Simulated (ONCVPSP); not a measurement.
# An ONCV potential for C, from input to tests

Task: generate the file, and judge it by its errors in other configurations, its logarithmic derivatives, its ghosts and its cutoff.

Program: ONCVPSP 4.0.1.1 (patched build). Reference atom: PBE, scalar-relativistic, spherical and spin-unpolarised. All values are calculated.

## Step 1: The atom and the settings

Typed settings, in words:

| Item | Value |
| --- | --- |
| element | carbon (C, Z = 6) |
| type | optimised norm-conserving Vanderbilt (ONCV) |
| frozen core | [He] |
| valence charge | 4 |
| reference configuration | 2s2 2p2 |
| partial waves | 2s: rc 1.05 bohr, ncon 4, nbas 7, qcut 5.7 1/bohr, 1 projector; 2p: rc 2.60 bohr, ncon 4, nbas 7, qcut 6.1 1/bohr, 2 projectors, debl 2.9 Ha; d scattering state at 0.42 Ha: rc 2.20 bohr, ncon 5, nbas 9, qcut 4.1 1/bohr, 1 projector |
| local potential | polynomial inside 0.95 bohr (lpopt 5, dvloc0 -1 Ha) |
| core correction | Teter function, fcfact 5.5, rcfact 1.1 |

The outer shells as boxes (Hund's rule for the drawing; the calculation is spin-unpolarised):

```
[He] core
2s [↑↓]
2p [↑ ][↑ ][  ]
```

An earlier all-electron run gives the scale for the radii.

All-electron outer shells of the reference configuration (PBE, scalar-relativistic, ld1.x):

```
shell  level (eV)  outermost node (bohr)  outermost maximum (bohr)
   1s     -273.38                      –                      0.17
   2s      -13.75                   0.38                      1.22
   2p       -5.29                      –                      1.20
```

## Step 2: Generation

Contents of C.dat:

```
# ATOM AND REFERENCE CONFIGURATION
# atsym  z   nc   nv     iexc    psfile
  C 6.00    1    2        4      upf
#
#   n    l    f
    1    0    2.00
    2    0    2.00
    2    1    2.00
#
# PSEUDOPOTENTIAL AND OPTIMIZATION
# lmax
    2
#
#   l,   rc,      ep,       ncon, nbas, qcut
    0    1.05    0.00    4    7    5.70
    1    2.60    0.00    4    7    6.10
    2    2.20    0.42    5    9    4.10
#
# LOCAL POTENTIAL
# lloc, lpopt,  rc(5),   dvloc0
    4    5    0.95   -1.00
#
# VANDERBILT-KLEINMAN-BYLANDER PROJECTORs
# l, nproj, debl
    0    1    1.80
    1    2    2.90
    2    1    2.90
#
# MODEL CORE CHARGE
# icmod, fcfact, rcfact
    3    5.50    1.10
#
# LOG DERIVATIVE ANALYSIS
# epsh1, epsh2, depsh
   -2.00    5.00    0.02
#
# OUTPUT GRID
# rlmax, drl
    6.00    0.01
#
# TEST CONFIGURATIONS
# ncnf
    4
# nvcnf
#   n    l    f
    2
    2    0    2.00
    2    1    1.00
#
    2
    2    0    2.00
    2    1    0.00
#
    2
    2    0    1.00
    2    1    0.00
#
    2
    2    0    0.00
    2    1    4.00
#
```

Started as:

```
$ oncvpsp.x < C.dat > C.out
```

The output, C.out (without the consistency checks and plot data):

```text
ONCVPSP  (Optimized Norm-Conservinng Vanderbilt PSeudopotential)
scalar-relativistic version 4.0.1.1, modified

#   n    l    f        energy (Ha)
    1    0    2.00    -1.0046540E+01
    2    0    2.00    -5.0533470E-01
    2    1    2.00    -1.9423794E-01

Reference configufation results
  iterations    25
  all-electron total energy (Ha)   -3.77648101D+01

Begin loop to  construct optimized pseudo wave functions
and semi-local pseudopoentials for all angular momenta

Calculating optimized projector #   1

 for l=   0

    Fraction of norm inside rc  0.236252
    Optimizing pswf for qcut=   5.69 a_B^-1,  ecut=  16.21 Ha
    Residual kinetic energy error=  2.76D-03 Ha

    Energy error per electron        Cutoff
         Ha          eV             Ha
         0.01000     0.27211       11.97
         0.00100     0.02721       22.85
         0.00010     0.00272       88.11
         0.00001     0.00027      109.11

   Wellstate for l =  1  n =  5
     eigenvalue =   2.7058
     asymptotic potential =   3.2058
     half-point radius =  4.3503

Calculating optimized projector #   1

 for l=   1

    Fraction of norm inside rc  0.821983
    Optimizing pswf for qcut=   6.09 a_B^-1,  ecut=  18.57 Ha
    Residual kinetic energy error=  1.67D-08 Ha

    Energy error per electron        Cutoff
         Ha          eV             Ha
         0.01000     0.27211        7.89
         0.00100     0.02721       10.62
         0.00010     0.00272       12.91
         0.00001     0.00027       14.81

Calculating optimized projector #   2

 for l=   1

    Fraction of norm inside rc  0.218257
    Optimizing pswf for qcut=   6.09 a_B^-1,  ecut=  18.57 Ha
    Residual kinetic energy error=  2.51D-06 Ha

    Energy error per electron        Cutoff
         Ha          eV             Ha
         0.01000     0.27211       11.59
         0.00100     0.02721       14.05
         0.00010     0.00272       15.92
         0.00001     0.00027       17.51

   Wellstate for l =  2  n =  3
     eigenvalue =   0.4200
     asymptotic potential =   0.9200
     half-point radius =  4.7082

Calculating optimized projector #   1

 for l=   2

    Fraction of norm inside rc  0.144908
    Optimizing pswf for qcut=   4.10 a_B^-1,  ecut=   8.39 Ha
    Residual kinetic energy error=  1.26D-04 Ha

    Energy error per electron        Cutoff
         Ha          eV             Ha
         0.01000     0.27211        2.57
         0.00100     0.02721        5.68
         0.00010     0.00272        8.91
         0.00001     0.00027       45.21

Construct Vanderbilt / Kleinmman-Bylander projectors

B matrix Hermiticity error, ll=   1
   1   2    1.9316E-05

  Orthonormal projector coefficients -3.5719E+00 -6.9899E-01

Model core correction analysis
  based on d2Exc/dn_idn_j

d2excae - all-electron derivatives

   -5.038905D-02   -4.242127D-02
   -4.242534D-02   -3.933224D-02

d2excps - pseudofunction derivatives with no core correction

   -4.998987D-02   -4.432931D-02
   -4.433199D-02   -4.096637D-02

rms 2nd derivative error    1.589469E-03

rmatch, rhocmatch    0.5853    2.1197

Teter function model core charge with specified parameters

d2excps - pseudofunction derivatives with core correction

   -4.984422D-02   -4.464152D-02
   -4.464402D-02   -4.131585D-02

rms 2nd derivative error    1.876408E-03

Pseudoatom total energy   -5.315449

Diagnostic tests using Vanderbilt-Kleinman-Bylander pseudopotentials
  1 or more projectors used as specified by nproj input data

   l    rcore       rmatch      e in        delta e   norm test  slope test

   0   1.0519859   1.0839265  -0.5053347  -0.0000043   1.0000010   0.9999798

   1   2.6115779   2.6908711  -0.1942379  -0.0000003   1.0000076   1.0000103
   1   2.6115779   2.6908711   2.7057621   0.0000065   1.0000150   1.0000150

   2   2.2088160   2.2758804   0.4200000   0.0000035   1.0000012   1.0000012

 Testing for bound ghosts
   n   l    E NL Schr. Eq   E Basis Diag.   E Cutoff

   1   0       -0.505339       -0.445963    112.47

   2   1       -0.194238       -0.193949     32.61

 Testing for highly-localized positive-energy ghosts
       l    <radius>/rc     E Basis Diag.   E Cutoff

       2        0.358659        0.405278     70.05  WARNING - GHOST(+)

Test configuration 0

   n   l     f        eae           eps        diff
   1   0  2.0000  -10.04653975
   2   0  2.0000   -0.50533470   -0.50533904   -4.34D-06
   2   1  2.0000   -0.19423794   -0.19423822   -2.80D-07

    Total energies and differences
      AE_ref= -3.77648101D+01  AE_tst= -3.77648101D+01  dif=  0.00D+00
      PS_ref= -5.31544937D+00  PS_tst= -5.31544937D+00  dif=  1.78D-14
      PSP excitation error= -1.78D-14

Test configuration 1

   n   l     f        eae           eps        diff
   1   0  2.0000  -10.59828850
   2   0  2.0000   -0.94660504   -0.94307709    3.53D-03
   2   1  1.0000   -0.62491307   -0.61671292    8.20D-03

    Total energies and differences
      AE_ref= -3.77648101D+01  AE_tst= -3.73656641D+01  dif=  3.99D-01
      PS_ref= -5.31544937D+00  PS_tst= -4.91921155D+00  dif=  3.96D-01
      PSP excitation error=  2.91D-03

Test configuration 2

   n   l     f        eae           eps        diff
   1   0  2.0000  -11.33875003
   2   0  2.0000   -1.48389780   -1.46424092    1.97D-02

    Total energies and differences
      AE_ref= -3.77648101D+01  AE_tst= -3.64779494D+01  dif=  1.29D+00
      PS_ref= -5.31544937D+00  PS_tst= -4.05199245D+00  dif=  1.26D+00
      PSP excitation error=  2.34D-02

Test configuration 3

   n   l     f        eae           eps        diff
   1   0  2.0000  -12.19649715
   2   0  1.0000   -2.06185373   -2.03259411    2.93D-02

    Total energies and differences
      AE_ref= -3.77648101D+01  AE_tst= -3.47068548D+01  dif=  3.06D+00
      PS_ref= -5.31544937D+00  PS_tst= -2.30496764D+00  dif=  3.01D+00
      PSP excitation error=  4.75D-02

Test configuration 4

   n   l     f        eae           eps        diff
   1   0  2.0000  -10.11432822
   2   1  4.0000   -0.22387395   -0.22718142   -3.31D-03

    Total energies and differences
      AE_ref= -3.77648101D+01  AE_tst= -3.71409851D+01  dif=  6.24D-01
      PS_ref= -5.31544937D+00  PS_tst= -4.68947886D+00  dif=  6.26D-01
      PSP excitation error= -2.15D-03
```

Wall time 3.1 s (1 thread of Neoverse-N1, shared host).

Partial waves on a coarse radial grid (AE all-electron, PS pseudo):

| r (bohr) | 2s AE | 2s PS |
| --- | --- | --- |
| 0.130 | -0.3493 | 0.0697 |
| 0.260 | -0.2252 | 0.1551 |
| 0.390 | 0.0271 | 0.2569 |
| 0.520 | 0.2783 | 0.3741 |
| 0.650 | 0.4846 | 0.5073 |
| 0.780 | 0.6375 | 0.6387 |
| 0.910 | 0.7391 | 0.7389 |
| 1.040 | 0.7967 | 0.7967 |
| 1.170 | 0.8194 | 0.8194 |
| 1.300 | 0.8158 | 0.8158 |
| 1.430 | 0.7934 | 0.7934 |
| 1.560 | 0.7581 | 0.7581 |
| 1.690 | 0.7147 | 0.7147 |
| 1.820 | 0.6666 | 0.6667 |
| 1.950 | 0.6166 | 0.6166 |
| 2.080 | 0.5664 | 0.5664 |
| 2.210 | 0.5174 | 0.5174 |
| 2.340 | 0.4704 | 0.4704 |
| 2.470 | 0.4261 | 0.4261 |
| 2.600 | 0.3846 | 0.3846 |
| 2.730 | 0.3463 | 0.3463 |
| 2.860 | 0.3111 | 0.3111 |
| 2.990 | 0.2788 | 0.2788 |
| 3.120 | 0.2496 | 0.2495 |
| 3.250 | 0.2230 | 0.2230 |
| 3.380 | 0.1990 | 0.1990 |

Densities times 4π (e/bohr³); a dash where the program caps the true core:

| r (bohr) | pseudo valence | true core | model core |
| --- | --- | --- | --- |
| 0.130 | 0.6504 | – | 10.24 |
| 0.390 | 1.419 | – | 3.492 |
| 0.650 | 2.225 | 1.068 | 0.2997 |
| 0.910 | 2.396 | 0.07118 | 0.0008349 |
| 1.170 | 1.82 | 0.005035 | 9.46e-05 |
| 1.430 | 1.156 | 0.00037 | 1.064e-05 |
| 1.690 | 0.6788 | 2.804e-05 | 8.489e-07 |
| 1.950 | 0.3904 | 2.167e-06 | 0 |
| 2.210 | 0.226 | 2e-07 | 0 |
| 2.470 | 0.1323 | 0 | 0 |
| 2.730 | 0.07821 | 0 | 0 |
| 2.990 | 0.04669 | 0 | 0 |
| 3.250 | 0.02819 | 0 | 0 |

## Step 3: The configuration tests of the same run

Excitation and ionisation energies from 2s2 2p2, with the error of the potential.

| valence configuration | charge | ΔE all-electron (eV) | error AE − PS (meV) |
| --- | --- | --- | --- |
| 2s2 2p1 | +1 | 10.861 | +79 |
| 2s2 2p0 | +2 | 35.017 | +637 |
| 2s1 2p0 | +3 | 83.212 | +1293 |
| 2s0 2p4 | 0 | 16.975 | -59 |

## Step 4: Does it scatter like the atom?

Taken from the files of the generation run. The phase is arctan(r·R′/R) of the radial function R, unwrapped, with energies in Ha. A pole is an energy at which the radial function vanishes at the test radius. The pseudo phase is shifted by a multiple of π to meet the all-electron one at the reference energy. Levels narrower than the energy grid can be missing from the poles. The last column is the largest difference on the grid between −0.5 and +0.5 Ha.

```tsv
channel	radius (bohr)	reference (Ha)	poles AE	poles PS	window around the reference with phases within 0.05 rad (Ha)	largest difference near zero (rad)
s	1.06	-0.51	none	4.08	below 3.5	0.004
p	2.64	-0.19	-0.01, 2.21	-0.01, 2.21	below 3.5	0.006
d	2.24	0.42	2.12	2.18	below 2.8	0.000
```

Phases (rad) along the scan:

| E (Ha) | p AE | p PS | d AE | d PS |
| --- | --- | --- | --- | --- |
| -1.98 | 1.328 | 1.328 | 1.311 | 1.310 |
| -1.62 | 1.292 | 1.292 | 1.282 | 1.282 |
| -1.26 | 1.235 | 1.235 | 1.244 | 1.244 |
| -0.90 | 1.123 | 1.122 | 1.189 | 1.189 |
| -0.54 | 0.740 | 0.738 | 1.102 | 1.102 |
| -0.18 | -1.214 | -1.214 | 0.944 | 0.943 |
| 0.18 | -1.783 | -1.786 | 0.590 | 0.590 |
| 0.54 | -2.323 | -2.339 | -0.220 | -0.219 |
| 0.90 | -3.835 | -3.859 | -0.966 | -0.965 |
| 1.26 | -4.404 | -4.410 | -1.284 | -1.282 |
| 1.62 | -4.576 | -4.579 | -1.440 | -1.435 |
| 1.98 | -4.668 | -4.669 | -1.538 | -1.529 |
| 2.34 | -4.737 | -4.737 | -1.620 | -1.602 |
| 2.70 | -4.808 | -4.808 | -1.706 | -1.670 |
| 3.06 | -4.912 | -4.913 | -1.834 | -1.748 |
| 3.42 | -5.179 | -5.202 | -2.124 | -1.858 |
| 3.78 | -6.617 | -6.825 | -3.194 | -2.059 |
| 4.14 | -7.495 | -7.556 | -4.171 | -2.567 |
| 4.50 | -7.672 | -7.710 | -4.430 | -3.586 |
| 4.86 | -7.747 | -7.782 | -4.538 | -4.148 |

## Step 5: Convergence and ghost test

From the same output: the cutoffs (Ha) at which the residual kinetic energy of the hardest occupied pseudo-wave falls to 1 and 0.1 mHa per electron are 23 Ha and 88 Ha.

The program's own ghost test: no bound ghost flagged; GHOST(+) flagged for d at 11.0 eV.

Cutoff (Ha) at which the first wave of each channel reaches a given error (Ha per electron):

| error | s | p | d |
| --- | --- | --- | --- |
| 1.0e-02 | 12.0 | 7.9 | 2.6 |
| 3.2e-03 | 15.9 | 9.3 | 4.2 |
| 1.0e-03 | 22.8 | 10.6 | 5.7 |
| 3.2e-04 | 54.8 | 11.8 | 7.1 |
| 1.0e-04 | 88.1 | 12.9 | 8.9 |
| 3.2e-05 | 99.9 | 13.8 | 17.1 |
| 1.0e-05 | 109.1 | 14.8 | 45.2 |

## Step 6: What came out

| quantity | value |
| --- | --- |
| cutoffs for 1 and 0.1 mHa per electron, occupied waves | 23 Ha and 88 Ha |
| bound ghosts | none found |
| GHOST(+) flags | d at 11 eV |
| largest test error (AE − PS) | +1293 meV, for 2s1 2p0 |
| largest phase difference near zero energy, channels read | 0.006 rad |
| rms error of d²Exc/dn², without and with the model core | 1.59 and 1.88 mHa |

What this shows: The worst unpolarised test, 2s1 2p0, is off by 1293 meV on 83.2 eV; by total energies transferability rates as poor. That test lies far up in energy; among those under 40 eV, nearer to bonding, the largest error is 637 meV. The potential is of middling hardness: the looser tolerance needs 23 Ha. The tighter tolerance needs 88 Ha, and converged work needs a cutoff nearer that. At the looser tolerance the 2s wave is the slowest; 2p needs 11 Ha. The program's ghost test flags no bound state. Near zero energy the phases of the channels with partial waves agree within 0.006 rad. The program also flags highly localised states, GHOST(+) (d). These are tests on the free atom; a crystal test is still owed.
